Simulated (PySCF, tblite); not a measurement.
# C₃H₁₁GeNSi: geometry, infrared bands and NMR shifts

Wanted: the infrared bands and NMR shifts of C₃H₁₁GeNSi (`C=C[CH2][GeH2][NH][SiH3]`), by calculation.

The runs use tblite 0.8.0 and PySCF 2.14.0, with density-fitted response routines of our own; the level of theory stands in each step. All values are computed, except where a source is named. Atoms count from 0, in the outputs and in this text.

**1. Starting geometry**

17 atoms, charge 0, multiplicity 1; geometry from: force field or distance geometry start.

Bonds of the start (Å): C0–C1 1.34, C1–C2 1.51, C2–Ge3 1.93, Ge3–N4 1.87, N4–Si5 1.80, C0–H6 1.09, C0–H7 1.09, C1–H8 1.08, C2–H9 1.11, C2–H10 1.12, Ge3–H11 1.55, Ge3–H12 1.57, N4–H13 1.04, Si5–H14 1.47, Si5–H15 1.47, Si5–H16 1.48.

**2. Geometry optimisation with GFN2-xTB**

What the job is given:

```
{"job": {"kind": "relax", "xc": "GFN2-xTB", "basis": "xTB"}, "charge": 0, "multiplicity": 1}
C     -1.874900     1.303800     0.083900
C     -2.147800     0.094200    -0.411300
C     -1.121400    -0.675400    -1.201800
Ge     0.284100    -1.357000    -0.062100
N      1.219500     0.034400     0.758300
Si     2.251800     0.782300    -0.506700
H     -2.641600     1.841700     0.645600
H     -0.915400     1.786600    -0.075300
H     -3.119500    -0.349600    -0.240000
H     -0.699500    -0.025200    -1.990600
H     -1.631400    -1.536000    -1.697100
H      1.250000    -2.242500    -0.888500
H     -0.360500    -2.244400     1.058700
H      1.867800    -0.397200     1.448200
H      1.414000     1.399400    -1.545000
H      3.130300    -0.235300    -1.089300
H      3.087400     1.832400     0.114900
```

Launch:

```
$ OMP_NUM_THREADS=1 python probes_run.py task.json out
```

One launch serves the whole session: the jobs run in the order shown.

Standard output:

```text
step      E/eV     max force
  0    -505.56422    1.537
  1    -505.66245    1.034
  2    -505.70693    0.717
  3    -505.72960    0.498
  4    -505.75930    0.498
  5    -505.78044    0.392
  6    -505.79733    0.437
  7    -505.81625    0.406
  8    -505.83601    0.381
  9    -505.85529    0.307
 10    -505.86956    0.303
 11    -505.88091    0.312
 12    -505.89101    0.279
 13    -505.89791    0.355
 14    -505.90402    0.176
 15    -505.90864    0.150
 16    -505.91370    0.153
 17    -505.91708    0.155
 18    -505.92084    0.153
 19    -505.92365    0.152
 20    -505.92685    0.164
 21    -505.93020    0.161
 22    -505.93298    0.119
 23    -505.93478    0.088
 24    -505.93602    0.073
 25    -505.93712    0.089
 26    -505.93819    0.110
 27    -505.93925    0.104
 28    -505.94037    0.111
 29    -505.94183    0.112
 30    -505.94280    0.081
 31    -505.94350    0.059
 32    -505.94395    0.053
 33    -505.94444    0.053
 34    -505.94498    0.055
 35    -505.94550    0.048
 36    -505.94595    0.057
 37    -505.94646    0.059
 38    -505.94722    0.078
 39    -505.94827    0.107
 40    -505.94890    0.155
 41    -505.95004    0.072
 42    -505.95066    0.072
 43    -505.95164    0.077
 44    -505.95249    0.108
 45    -505.95389    0.120
 46    -505.95517    0.092
 47    -505.95647    0.076
 48    -505.95733    0.146
 49    -505.95828    0.135
 50    -505.95935    0.107
 51    -505.96173    0.121
 52    -505.96256    0.111
 53    -505.96381    0.077
 54    -505.96452    0.086
 55    -505.96586    0.130
 56    -505.96770    0.193
 57    -505.96981    0.185
 58    -505.97158    0.116
 59    -505.97295    0.139
 60    -505.97450    0.125
 61    -505.97653    0.128
 62    -505.97913    0.113
 63    -505.98108    0.094
 64    -505.98240    0.178
 65    -505.98370    0.092
 66    -505.98461    0.078
 67    -505.98524    0.099
 68    -505.98592    0.077
 69    -505.98668    0.071
 70    -505.98721    0.046
 71    -505.98750    0.047
 72    -505.98775    0.046
 73    -505.98816    0.065
 74    -505.98867    0.078
 75    -505.98912    0.057
 76    -505.98941    0.042
 77    -505.98965    0.038
 78    -505.98996    0.048
 79    -505.99032    0.053
 80    -505.99066    0.045
 81    -505.99095    0.049
 82    -505.99128    0.055
 83    -505.99175    0.065
 84    -505.99235    0.068
 85    -505.99293    0.092
 86    -505.99339    0.058
 87    -505.99376    0.053
 88    -505.99408    0.049
 89    -505.99433    0.036
 90    -505.99449    0.023
 91    -505.99461    0.022
 92    -505.99472    0.032
 93    -505.99485    0.045
 94    -505.99503    0.052
 95    -505.99530    0.049
 96    -505.99563    0.041
 97    -505.99591    0.034
 98    -505.99606    0.029
 99    -505.99616    0.032
100    -505.99632    0.036
101    -505.99658    0.065
102    -505.99693    0.069
103    -505.99721    0.057
104    -505.99735    0.022
105    -505.99742    0.023
106    -505.99750    0.023
107    -505.99765    0.037
108    -505.99775    0.023
109    -505.99779    0.014
110    -505.99781    0.013
111    -505.99782    0.011
112    -505.99785    0.012
113    -505.99789    0.011
114    -505.99791    0.008
```

Step by step: (not every step is listed)

```
step  energy from step 0 (eV)  largest force (eV/Å)
   0                   0.0000                1.5375
   1                  -0.0982                1.0340
   2                  -0.1427                0.7172
   3                  -0.1654                0.4978
   4                  -0.1951                0.4978
   5                  -0.2162                0.3919
   6                  -0.2331                0.4374
   7                  -0.2520                0.4064
   8                  -0.2718                0.3805
  18                  -0.3566                0.1527
  28                  -0.3761                0.1110
  38                  -0.3830                0.0782
  48                  -0.3931                0.1464
  58                  -0.4074                0.1161
  68                  -0.4217                0.0772
  78                  -0.4257                0.0475
  88                  -0.4299                0.0489
  98                  -0.4318                0.0288
 108                  -0.4335                0.0231
 109                  -0.4336                0.0136
 110                  -0.4336                0.0131
 111                  -0.4336                0.0107
 112                  -0.4336                0.0116
 113                  -0.4337                0.0110
 114                  -0.4337                0.0077
```

Distances of close pairs at the start and the end, largest changes first:

```
   bond  before (Å)  after (Å)  change (Å)
 C2–Ge3       1.934      2.000      +0.067
 N4–Si5       1.796      1.731      -0.065
Ge3–H12       1.568      1.510      -0.058
 Ge3–N4       1.867      1.821      -0.046
Ge3–H11       1.549      1.507      -0.043
 N4–H13       1.040      1.009      -0.032
 C2–H10       1.116      1.090      -0.026
  C1–C2       1.507      1.485      -0.022
```

The final coordinates are the input of the step that follows.

**3. Infrared spectrum with GFN2-xTB**

What the job is given:

```
{"job": {"kind": "ir", "xc": "GFN2-xTB", "basis": "xTB"}, "charge": 0, "multiplicity": 1}
C     -1.984779     1.408541    -0.136336
C     -2.039721     0.090781    -0.227018
C     -1.219952    -0.723710    -1.159303
Ge     0.317101    -1.549649    -0.181497
N      1.434515    -0.292053     0.514798
Si     2.439866     0.770046    -0.411645
H     -2.580504     1.957596     0.573055
H     -1.348102     1.992448    -0.781381
H     -2.688209    -0.470495     0.435453
H     -0.814913    -0.105145    -1.961291
H     -1.819362    -1.518225    -1.604176
H      1.162280    -2.402038    -1.091903
H     -0.137349    -2.375393     0.998754
H      1.109751     0.101510     1.384848
H      1.686872     1.737678    -1.226647
H      3.222008    -0.090843    -1.298102
H      3.253501     1.480983     0.574294
```

Standard output:

```text
mode    cm-1     km/mol
  1      34.0      0.34
  2      56.5      0.87
  3      58.0      0.15
  4      92.1      0.18
  5     147.5      1.58
  6     171.7      2.32
  7     202.4      4.43
  8     373.4     54.50
  9     404.5     37.73
 10     439.7     39.76
 11     498.1     18.35
 12     517.4     18.37
 13     569.5     43.89
 14     600.6     30.15
 15     659.3    165.50
 16     675.5    204.31
 17     700.7     42.54
 18     744.1    209.49
 19     775.5    229.29
 20     802.7    238.35
 21     806.3    196.77
 22     814.6    267.96
 23     879.5      9.45
 24     910.5    201.63
 25     949.9      8.65
 26    1011.5     11.70
 27    1037.4     20.95
 28    1148.9    142.18
 29    1154.3     71.53
 30    1183.0      8.22
 31    1292.2      3.28
 32    1408.3      6.08
 33    1442.2      1.79
 34    1704.0     24.99
 35    1899.9    314.82
 36    1973.9    522.94
 37    2161.5    345.22
 38    2249.1    173.42
 39    2258.0    418.27
 40    2963.8     36.65
 41    2968.6     23.98
 42    3034.8     45.30
 43    3094.0     23.39
 44    3122.1     55.27
 45    3440.5      2.76
```

Which atoms move in the most intense modes:

```
cm⁻¹  km/mol                                 atoms
 744   209.5                    H16 52 %, H15 39 %
 776   229.3  H10 25 %, C2 23 %, H9 21 %, H12 12 %
 803   238.3                    H12 46 %, H11 45 %
 815   268.0          H15 32 %, H14 32 %, H16 25 %
1900   314.8                    H12 65 %, H11 34 %
1974   522.9                    H11 65 %, H12 33 %
2162   345.2                              H14 95 %
2258   418.3                    H16 51 %, H15 44 %
```

**4. Shielding tensors: PBE0/pcSseg-1**

Same as in step 3 but for these lines:

```diff
@@ -1,2 +1,2 @@
-{"job": {"kind": "ir", "xc": "GFN2-xTB", "basis": "xTB"}, "charge": 0, "multiplicity": 1}
+{"job": {"kind": "nmr", "xc": "PBE0", "basis": "pcSseg-1"}, "charge": 0, "multiplicity": 1}
 C     -1.984779     1.408541    -0.136336
```

Method: GIAO PBE0/pcSseg-1 NMR shielding, non-relativistic, gas phase.

Standard output:

```text
coarse grid: 61680 points
cycle   1  E = -2541.2269940713  dE = -2.886e-01  |g| = 9.891e-01  |ddm| = 3.722e+00
cycle   2  E = -2541.1462306530  dE =  8.076e-02  |g| = 1.131e+00  |ddm| = 1.260e+00
cycle   3  E = -2541.3247284804  dE = -1.785e-01  |g| = 1.673e-01  |ddm| = 8.646e-01
cycle   4  E = -2541.3300620450  dE = -5.334e-03  |g| = 6.661e-02  |ddm| = 1.743e-01
cycle   5  E = -2541.3308729696  dE = -8.109e-04  |g| = 8.802e-03  |ddm| = 5.771e-02
cycle   6  E = -2541.3308893208  dE = -1.635e-05  |g| = 3.478e-03  |ddm| = 1.045e-02
cycle   7  E = -2541.3308919453  dE = -2.624e-06  |g| = 1.190e-03  |ddm| = 3.539e-03
final grid: 128672 points
cycle   8  E = -2541.3308799345  dE =  5.298e-07  |g| = 1.972e-03  |ddm| = 3.594e-03
cycle   9  E = -2541.3308778743  dE =  2.060e-06  |g| = 3.443e-03  |ddm| = 4.391e-03
cycle  10  E = -2541.3308809560  dE = -3.082e-06  |g| = 1.209e-04  |ddm| = 2.716e-03
cycle  11  E = -2541.3308809596  dE = -3.531e-09  |g| = 3.396e-05  |ddm| = 1.471e-04
cycle  12  E = -2541.3308809597  dE = -1.978e-10  |g| = 5.301e-06  |ddm| = 2.786e-05
converged SCF energy = -2541.3308809597

GIAO shielding tensors (ppm)
atom      isotropic    diamagn.    paramagn.     s11        s22        s33       span
  0 C       66.183     255.557    -189.374    -45.653     86.617    157.586    203.239
  1 C       44.460     257.918    -213.458    -75.803     47.892    161.292    237.095
  2 C      159.139     252.939     -93.800    141.155    158.229    178.034     36.880
  3 Ge    1406.845    2756.252   -1349.407   1257.161   1419.664   1543.712    286.551
  4 N      275.033     328.237     -53.204    261.614    269.568    293.918     32.305
  5 Si     402.855     880.605    -477.750    358.014    377.617    472.934    114.920
  6 H       26.450      30.141      -3.691     23.355     25.615     30.380      7.025
  7 H       26.381      33.049      -6.668     22.582     25.817     30.743      8.161
  8 H       25.601      31.848      -6.247     23.001     25.398     28.403      5.403
  9 H       29.596      32.959      -3.363     26.517     27.892     34.380      7.864
 10 H       29.865      30.392      -0.526     25.258     27.810     36.529     11.271
 11 H       27.003      29.909      -2.906     20.413     22.273     38.322     17.909
 12 H       27.168      29.824      -2.656     20.320     22.348     38.836     18.516
 13 H       32.046      35.837      -3.791     22.905     28.401     44.831     21.926
 14 H       26.848      30.926      -4.077     22.286     26.050     32.210      9.924
 15 H       27.084      29.677      -2.592     23.411     25.405     32.436      9.025
 16 H       26.857      29.217      -2.360     23.116     24.587     32.868      9.751
```

Run time: 59 s. Hardware: 1 thread of Arm Neoverse V1, shared host; peak memory 0.78 GiB.

Shifts follow as δ = σ(reference) − σ, with reference shieldings (ppm) from runs at the same level and on the same kind of geometry: 1H TMS 31.72, 13C TMS 186.9, 29Si TMS 349.2, 15N NH3 267.7, 73Ge GeMe4 1331. The references are single molecules in the gas phase, so shifts against H2O, NH3, PH3, H3PO4 or CFCl3 are not on the usual liquid scales and can be off by tens of ppm. Atoms listed in one row are averaged.

```
        atoms                                  environment  σ (ppm)  δ (ppm)
           C1                                    alkene CH     44.5    142.5
           C0                         terminal =CH2 carbon     66.2    120.7
           C2                 allylic sp3 CH2 bonded to Ge    159.1     27.8
           H8                     hydrogen on an alkene CH    25.60     6.12
           H7           hydrogen on a terminal =CH2 carbon    26.38     5.34
           H6           hydrogen on a terminal =CH2 carbon    26.45     5.27
H14, H15, H16            hydrogen on a silicon bonded to N    26.93     4.79
     H11, H12       hydrogen on a germanium bonded to C, N    27.09     4.63
      H9, H10  hydrogen on an allylic sp3 CH2 bonded to Ge    29.73     1.99
          H13      hydrogen on a nitrogen bonded to Ge, Si    32.05    -0.33
          Ge3                germanium bonded to C, N, 2 H     1407      -76
           N4                 nitrogen bonded to Ge, Si, H    275.0     -7.3
          Si5                     silicon bonded to N, 3 H    402.9    -53.7
```

The run also stored atomic charges by several schemes (e):

```
atoms  Mulliken    IAO  Hirshfeld  ESP fit
   C0     -0.16  -0.34      -0.11    -0.56
   C1     -0.24  -0.13      -0.04     0.03
   C2     -0.43  -0.52      -0.15    -0.45
  Ge3      0.60   0.76       0.39     0.51
   N4     -0.87  -0.90      -0.34    -0.80
  Si5      0.62   0.75       0.34     0.52
```

Mayer bond orders: C0–C1 1.96, C1–C2 1.04, C2–Ge3 0.88, Ge3–N4 0.88, N4–Si5 0.99.

**5. Results**

```
                                                              quantity                                          value
                             strongest single infrared mode (GFN2-xTB)                          1974 cm⁻¹, 523 km/mol
                                          zero-point energy (GFN2-xTB)                                  76.4 kcal/mol
                                13C shifts against TMS (PBE0/pcSseg-1)                         142.5, 120.7, 27.8 ppm
1H shifts against TMS (PBE0/pcSseg-1, means over atoms taken as alike)  6.12, 5.34, 5.27, 4.79, 4.63, 1.99, -0.33 ppm
                             73Ge shifts against GeMe4 (PBE0/pcSseg-1)                                        -76 ppm
                                15N shifts against NH3 (PBE0/pcSseg-1)                                       -7.3 ppm
                               29Si shifts against TMS (PBE0/pcSseg-1)                                      -53.7 ppm
```

**Reading.** Relaxing lowered the energy by 0.434 eV in 114 steps; the close pair that moved most is C2–Ge3, from 1.934 to 2.000 Å. All 45 modes are real, so the xTB geometry is a minimum. The strongest single mode, at 1974 cm⁻¹, moves mainly H11 and H12. Unscaled tight-binding wavenumbers are off by several per cent, some by more. Its intensities can rank the bands wrongly. C1 (alkene CH) lies farthest downfield among carbon, at 142.5 ppm; the olefinic region. H8 (hydrogen on an alkene CH) lies farthest downfield among hydrogen, at 6.12 ppm; olefinic region. At PBE0/pcSseg-1: The widest tensor belongs to Ge3: span 287 ppm, with a paramagnetic part of -1349 ppm. Spin-orbit coupling is left out, which matters for shieldings and couplings at and beside the heavy atoms.
